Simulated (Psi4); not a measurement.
# CsNa (SMILES [Na][Cs]): B3LYP/def2-TZVPD (core potential, sweep point 4)

Aim: the vertical ionisation energy of CsNa at B3LYP/def2-TZVPD (core potential, sweep point 4), from 2 runs. 

The results are computed with Psi4 1.11.

### 1 The structure to begin with

CsNa: 2 atoms, total charge 0, spin state singlet. As SMILES, `[Na][Cs]`. Geometry: relaxed at PBE0-D4/def2-TZVP.

Bond lengths: Na1–Cs2 3.905 Å.

### 2 A single-point energy at B3LYP/def2-TZVPD (core potential, sweep point 4)

Input file csna.inp:

```
memory 1600 MB

molecule {
  0 1
  Na     0.000000     0.000000    -0.259290
  Cs     0.000000     0.000000     3.645610
  symmetry c1
}

set globals {
  basis                def2-TZVPD
  puream               true
  scf_type             pk
  dft_radial_points    99
  dft_spherical_points 590
}

e_tot, wfn = energy("b3lyp", return_wfn=True)
print_variables()
```

Started as:

```sh
$ psi4 -n 1 csna.inp csna.out
```

csna.out:

```text
[...]
    !!!  WARNING: ECP capability is in beta. Please check occupations closely.  !!!
[...]
  Running in c1 symmetry.
[...]
  Nuclear repulsion =   13.416103832705067
[...]
  Multiplicity = 1
[...]
  Nalpha       = 10
  Nbeta        = 10
[...]
    Number of basis functions: 67
[...]
   @RKS iter   1:  -182.42390134170336   -4.07358e-01   2.79516e-03 DIIS/ADIIS
[...]
   @RKS iter   8:  -182.46230389963193   -3.15341e-08   1.94953e-07 DIIS
[...]
    Orbital Energies [Eh]
    ---------------------
    Doubly Occupied:
       1A    -38.451933     2A     -2.188170     3A     -1.119964
       4A     -1.119786     5A     -1.119786     6A     -1.065371
       7A     -0.541589     8A     -0.541589     9A     -0.538955
      10A     -0.107866
[...]
  @RKS Final Energy:  -182.46230389963193
   => Energetics <=
    Nuclear Repulsion Energy =             13.4161038327050672
    One-Electron Energy =                -288.0063702144818762
    Two-Electron Energy =                 106.3507803943810188
    DFT Exchange-Correlation Energy =     -14.2228179122360991
    Empirical Dispersion Energy =           0.0000000000000000
    VV10 Nonlocal Energy =                  0.0000000000000000
    Total Energy =                       -182.4623038996319053
[...]
 Multipole Moments:
 ------------------------------------------------------------------------------------
     Multipole            Electronic (a.u.)      Nuclear  (a.u.)        Total (a.u.)
 ------------------------------------------------------------------------------------
 L = 1.  Multiply by 2.5417464519 to convert [e a0] to [Debye]
 Dipole X            :         -0.0000000            0.0000000           -0.0000000
 Dipole Y            :         -0.0000000            0.0000000           -0.0000000
 Dipole Z            :         61.0753150          -59.4070132            1.6683018
 Magnitude           :                                                    1.6683018
[...]
```

It took 6.6 s on 1 thread of Intel Xeon at 2.70GHz, shared host; peak memory 0.42 GiB.

### 3 The doublet cation at the same level

Input file csna.in:

```
memory 1.6 GB

molecule {
  1 2
  Na     0.000000     0.000000    -0.259290
  Cs     0.000000     0.000000     3.645610
  symmetry c1
}

set basis def2-TZVPD
set reference uks
set puream true
set scf_type pk
set dft_radial_points 99
set dft_spherical_points 590
set maxiter 100

energy('b3lyp')
```

Started as:

```sh
$ psi4 -i csna.in -o csna.out -n 1
```

csna.out:

```text
[...]
    !!!  WARNING: ECP capability is in beta. Please check occupations closely.  !!!
[...]
  Running in c1 symmetry.
[...]
  Nuclear repulsion =   13.416103832705067
[...]
  Multiplicity = 2
[...]
  Nalpha       = 10
  Nbeta        = 9
[...]
    Number of basis functions: 67
[...]
   @UKS iter   1:  -182.28827410233046   -2.71730e-01   1.88309e-03 ADIIS/DIIS
[...]
   @UKS iter   7:  -182.30411558551793   -4.83578e-09   3.10631e-07 DIIS
[...]
   @S^2 Observed:                7.500520845E-01
[...]
    Orbital Energies [Eh]
    ---------------------
    Alpha Occupied:
       1A    -38.634667     2A     -2.371473     3A     -1.302797
       4A     -1.302524     5A     -1.302524     6A     -1.224141
       7A     -0.698651     8A     -0.698651     9A     -0.698295
      10A     -0.270188
    Alpha Virtual:
      11A     -0.170150    12A     -0.151678    13A     -0.151678
      14A     -0.131116    15A     -0.117853    16A     -0.117850
      17A     -0.114329    18A     -0.112443    19A     -0.112443
      20A     -0.084551    21A     -0.084551    22A     -0.069032
      23A     -0.056701    24A     -0.049360    25A     -0.049360
[...]
  @UKS Final Energy:  -182.30411558551793
   => Energetics <=
    Nuclear Repulsion Energy =             13.4161038327050672
    One-Electron Energy =                -284.6285201725104343
    Two-Electron Energy =                 103.0379749480946430
    DFT Exchange-Correlation Energy =     -14.1296741938072472
    Empirical Dispersion Energy =           0.0000000000000000
    VV10 Nonlocal Energy =                  0.0000000000000000
    Total Energy =                       -182.3041155855179909
[...]
 Multipole Moments:
 ------------------------------------------------------------------------------------
     Multipole            Electronic (a.u.)      Nuclear  (a.u.)        Total (a.u.)
 ------------------------------------------------------------------------------------
 L = 1.  Multiply by 2.5417464519 to convert [e a0] to [Debye]
 Dipole X            :          0.0000000            0.0000000            0.0000000
 Dipole Y            :          0.0000000            0.0000000            0.0000000
 Dipole Z            :         58.4520765          -59.4070132           -0.9549367
 Magnitude           :                                                    0.9549367
[...]
```

It took 6.3 s on 1 thread of Intel Xeon at 2.70GHz, shared host; peak memory 0.42 GiB.

### 4 Outcome

At B3LYP/def2-TZVPD (core potential, sweep point 4):

| quantity | value |
| --- | --- |
| singlet CsNa: total energy | -182.46230 Eh |
| singlet CsNa: dipole moment | 4.24 D |
| singlet CsNa: HOMO energy | -2.94 eV |
| singlet CsNa: LUMO energy | -1.40 eV |
| singlet CsNa: HOMO–LUMO gap | 1.53 eV |
| doublet cation: total energy | -182.30412 Eh |
| doublet cation: HOMO energy (highest over α and β) | -7.35 eV |
| doublet cation: LUMO energy (lowest over α and β) | -5.65 eV |
| doublet cation: ⟨S²⟩ | 0.750 |
| vertical ionisation energy (to the doublet cation) | 4.305 eV |

In words: The vertical ionisation energy comes to 4.30 eV (415 kJ/mol). The negative HOMO energy of the first species, 2.94 eV, lies 1.37 eV below that difference.
